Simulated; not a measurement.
# Rb2LiAuF6: the cost of one run

Computed with an electronic-structure code (DFT PBE, scalar-relativistic, plane waves, PAW, unless a step's input says otherwise).

## 1. The structure to begin with

It takes space group Fm-3m (No. 225, cubic). Conventional cell: a = 8.590 Å, b = 8.590 Å, c = 8.590 Å, α = 90.00°, β = 90.00°, γ = 90.00°. Rb (site symmetry -43m) has 12 F at 3.04 Å as nearest neighbours. Li (site symmetry m-3m) is surrounded by 6 F at 2.13 Å. Au (site symmetry m-3m) has 6 F at 2.16 Å as nearest neighbours. F (site symmetry 4mm) is surrounded by 1 Li at 2.13 Å and 1 Au at 2.16 Å and 4 Rb at 3.04 Å.

As a file:

```cif
data_structure
_symmetry_space_group_name_H-M 'P 1'
_symmetry_Int_Tables_number 1
_cell_length_a 6.0739
_cell_length_b 6.0739
_cell_length_c 6.0739
_cell_angle_alpha 60.000
_cell_angle_beta 60.000
_cell_angle_gamma 60.000
_cell_volume 158.45
loop_
_atom_site_label
_atom_site_type_symbol
_atom_site_fract_x
_atom_site_fract_y
_atom_site_fract_z
_atom_site_occupancy
Rb1 Rb 0.75000 0.75000 0.75000 1
Rb2 Rb 0.25000 0.25000 0.25000 1
Li1 Li 0.50000 0.50000 0.50000 1
Au1 Au 0.00000 0.00000 0.00000 1
F1 F 0.74822 0.25178 0.25178 1
F2 F 0.25178 0.25178 0.74822 1
F3 F 0.25178 0.74822 0.74822 1
F4 F 0.25178 0.74822 0.25178 1
F5 F 0.74822 0.25178 0.74822 1
F6 F 0.74822 0.74822 0.25178 1
```

The structure comes from the Materials Project (structure only).

## 2. Ground state at the listed geometry

input.yaml

```yaml
crystal:
  lattice:
    - [0.0, 4.294885, 4.294885]
    - [4.294885, 0.0, 4.294885]
    - [4.294885, 4.294885, 0.0]
  atoms:
    - { symbol: Rb, position: [0.75, 0.75, 0.75] }
    - { symbol: Rb, position: [0.25, 0.25, 0.25] }
    - { symbol: Li, position: [0.5, 0.5, 0.5] }
    - { symbol: Au, position: [0.0, 0.0, 0.0], spin: 1.0 }
    - { symbol: F, position: [0.748216, 0.251784, 0.251784] }
    - { symbol: F, position: [0.251784, 0.251784, 0.748216] }
    - { symbol: F, position: [0.251784, 0.748216, 0.748216] }
    - { symbol: F, position: [0.251784, 0.748216, 0.251784] }
    - { symbol: F, position: [0.748216, 0.251784, 0.748216] }
    - { symbol: F, position: [0.748216, 0.748216, 0.251784] }
magnetization:
  spin_polarized: true
basis:
  ecutwfc: 420
  fft_grid_basis: typed
kpoints:
  mp_grid: { grid: [6, 6, 6] }
hamiltonian:
  xc: pbe
  pseudopotentials: { kind: paw }
scf:
  occupations: { method: gaussian, width: 0.05 }
output:
  forces: true
  stress: true
  eigenvalues: true
  bader: true
  write_density: true
  volumetric_format: npy
  populations: true
  elf: true
```

Run with:

```sh
> dft run input.yaml --threads 2 --pin off --max-ram 4096MiB --backend cpu --events-out ev --progress --plain --runs-dir out
```

What time and memory should one allow on 2 threads of Arm Neoverse N1, shared host?

About 64 s, with a peak of 0.58 GiB.
